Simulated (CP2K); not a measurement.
# SiN3H6Cl (SMILES N[Si](N)(N)Cl) at GFN2-xTB

Aim: the energy change on altering one bond length of SiN3H6Cl at GFN2-xTB, from 2 runs. 

Program for the calculation: CP2K 2026.2.

1 further run of the same task is left out (set aside as unsound or not needed).

### 1 The system as given

SiN3H6Cl: 11 atoms, total charge 0, spin state singlet. SMILES: `N[Si](N)(N)Cl`. The shape is that of a GFN2-xTB optimisation. This is one conformer, not always the lowest.

Bond lengths: N1–Si2 1.726 Å, Si2–N3 1.726 Å, Si2–N4 1.726 Å, Si2–Cl5 2.013 Å, N1–H6 1.007 Å, N1–H7 1.005 Å, N3–H8 1.006 Å, N3–H9 1.006 Å, N4–H10 1.006 Å, N4–H11 1.007 Å. Some angles: N1–Si2–N3 112.5°, N1–Si2–N4 112.3°, N1–Si2–Cl5 106.3°, N3–Si2–N4 112.4°, N3–Si2–Cl5 106.4°, N4–Si2–Cl5 106.5°, Si2–N1–H6 119.0°, Si2–N1–H7 119.6°, Si2–N3–H8 118.8°, Si2–N3–H9 119.3°.

### 2 The energy at GFN2-xTB

File molecule.xyz:

```xyz
11

N     -1.042180     1.262300    -0.280890
Si     0.284060     0.215090     0.069330
N      0.026050    -0.722720     1.495480
N      0.724550    -0.758640    -1.285770
Cl     1.859310     1.408290     0.450300
H     -1.215290     2.048350     0.323480
H     -1.911390     0.872450    -0.601580
H      0.816430    -1.163670     1.935630
H     -0.779740    -1.321980     1.551930
H      0.138190    -1.530450    -1.553270
H      1.100020    -0.309020    -2.104640
```

File gas.inp:

```
&GLOBAL
  PROJECT_NAME gas
  RUN_TYPE ENERGY
  PRINT_LEVEL MEDIUM
&END

&FORCE_EVAL
  METHOD QUICKSTEP
  &DFT
    ! Quickstep
    &QS
      METHOD XTB
      EPS_DEFAULT 1.0E-10
      &XTB
        GFN_TYPE TBLITE
        &TBLITE
          METHOD GFN2
        &END
        CHECK_ATOMIC_CHARGES F
      &END
    &END
    &POISSON
      PERIODIC NONE
      POISSON_SOLVER ANALYTIC
    &END
    &SCF
      SCF_GUESS ATOMIC
      EPS_SCF 1.0E-07
      MAX_SCF 150
      ADDED_MOS 4
      &DIAGONALIZATION
        ALGORITHM STANDARD
      &END
      &MIXING
        METHOD DIRECT_P_MIXING
        ALPHA 0.4
      &END
    &END
    &PRINT
      &MOMENTS
        PERIODIC F
        REFERENCE COM
        MAX_MOMENT 1
      &END
      &MO ON
        ENERGIES T
        OCCUPATION_NUMBERS T
        NDIGITS 6
        &EACH
          QS_SCF 0
        &END
        ADD_LAST NUMERIC
      &END
      &HIRSHFELD OFF
      &END
    &END
  &END
  &SUBSYS
    ! vacuum box
    &CELL
      ABC 19.8 19.6 20
      PERIODIC NONE
    &END
    &TOPOLOGY
      COORD_FILE_NAME molecule.xyz
      COORD_FILE_FORMAT XYZ
      &CENTER_COORDINATES
      &END
    &END
  &END
&END
```

Started as:

```sh
$ OMP_NUM_THREADS=1 cp2k.psmp -i gas.inp -o gas.out
```

Log:

```text
CP2K| version string:                                       CP2K version 2026.2
[...]
 GLOBAL| Method name                                                        CP2K
[...]
 GLOBAL| Run type                                                         ENERGY
[...]
                             - Atoms:                                         11
[...]
                             - Spherical basis functions:                     36
[...]
 Number of electrons:                                                         32
[...]
  *** SCF run converged in    21 steps ***
[...]
  Fermi energy:                                                -0.15629439802712
[...]
 TB_DIPOLE| Moment [Debye]         -2.49412041      -1.88330735      -0.60552761
 TB_DIPOLE| Derivative [a.u.]       0.00000000       0.00000000       0.00000000
[...]
 ENERGY| Total FORCE_EVAL ( QS ) energy [hartree]            -18.188179102681175
[...]
```

It took 0.49 s on 1 thread of Arm Neoverse N1, shared host; peak memory 0.14 GiB.

### 3 The distorted shape, same level

File molecule.xyz:

```xyz
11

N     -1.004619     1.307278    -0.362807
Si     0.321621     0.260068    -0.012587
N      0.063611    -0.677742     1.413563
N      0.762111    -0.713662    -1.367687
Cl     1.896871     1.453268     0.368383
H     -1.177729     2.093328     0.241563
H     -1.873829     0.917428    -0.683497
H      0.853991    -1.118692     1.853713
H     -0.742179    -1.277002     1.470013
H      0.175751    -1.485472    -1.635187
H      1.100020    -0.309020    -2.104640
```

File molecule.inp:

```
&GLOBAL
  PROJECT_NAME molecule
  RUN_TYPE ENERGY
  PRINT_LEVEL MEDIUM
&END GLOBAL
&FORCE_EVAL
  METHOD QS
  &DFT
    &QS
      METHOD XTB
      EPS_DEFAULT 1.0E-10
      &XTB
        GFN_TYPE TBLITE
        &TBLITE
          METHOD GFN2
        &END TBLITE
        CHECK_ATOMIC_CHARGES F
      &END XTB
    &END QS
    &POISSON
      PERIODIC NONE
      POISSON_SOLVER ANALYTIC
    &END POISSON
    &SCF
      SCF_GUESS ATOMIC
      EPS_SCF 1.0E-07
      MAX_SCF 150
      ADDED_MOS 4
      &DIAGONALIZATION
        ALGORITHM STANDARD
      &END DIAGONALIZATION
      &MIXING
        METHOD DIRECT_P_MIXING
        ALPHA 0.4
      &END MIXING
    &END SCF
    &PRINT
      &MOMENTS
        PERIODIC F
        REFERENCE COM
        MAX_MOMENT 1
      &END MOMENTS
      &MO ON
        ENERGIES T
        OCCUPATION_NUMBERS T
        NDIGITS 6
        &EACH
          QS_SCF 0
        &END EACH
        ADD_LAST NUMERIC
      &END MO
      &HIRSHFELD OFF
      &END HIRSHFELD
    &END PRINT
  &END DFT
  &SUBSYS
    &CELL
      ABC 19.8 19.6 20
      PERIODIC NONE
    &END CELL
    &TOPOLOGY
      COORD_FILE_NAME molecule.xyz
      COORD_FILE_FORMAT XYZ
      &CENTER_COORDINATES
      &END CENTER_COORDINATES
    &END TOPOLOGY
  &END SUBSYS
&END FORCE_EVAL
```

Started as:

```sh
$ OMP_NUM_THREADS=1 cp2k.psmp -i molecule.inp > molecule.out 2>&1
```

Log:

```text
CP2K| version string:                                       CP2K version 2026.2
[...]
 GLOBAL| Method name                                                        CP2K
[...]
 GLOBAL| Run type                                                         ENERGY
[...]
                             - Atoms:                                         11
[...]
                             - Spherical basis functions:                     36
[...]
 Number of electrons:                                                         32
[...]
  *** SCF run converged in    22 steps ***
[...]
  Fermi energy:                                                -0.15656454439600
[...]
 TB_DIPOLE| Moment [Debye]         -2.50981030      -1.84822876      -0.55485165
 TB_DIPOLE| Derivative [a.u.]       0.00000000       0.00000000       0.00000000
[...]
 ENERGY| Total FORCE_EVAL ( QS ) energy [hartree]            -18.177924779105840
[...]
```

It took 0.49 s on 1 thread of Arm Neoverse N1, shared host; peak memory 0.14 GiB.

### 4 What came out

At GFN2-xTB:

```
                                                          quantity         value
                                         first shape: total energy  -18.18818 Eh
            first shape: dipole moment (from atomic charges alone)        3.18 D
                                          first shape: HOMO energy     -10.58 eV
                                          first shape: LUMO energy      -3.37 eV
                                        first shape: HOMO–LUMO gap       7.20 eV
                                     distorted shape: total energy  -18.17792 Eh
        distorted shape: dipole moment (from atomic charges alone)        3.17 D
                                      distorted shape: HOMO energy     -10.58 eV
                                      distorted shape: LUMO energy      -3.38 eV
                                    distorted shape: HOMO–LUMO gap       7.20 eV
energy change with the N4–H11 bond shortened from 1.007 to 0.906 Å      0.279 eV
```

What this shows: With the N4–H11 bond shortened from 1.007 to 0.906 Å the energy rises by 0.28 eV (26.9 kJ/mol). The dipole (first shape) comes from point charges on the atoms alone, without atomic dipoles, so it is partial. The dipole (distorted shape) comes from point charges on the atoms alone, without atomic dipoles, so it is partial.
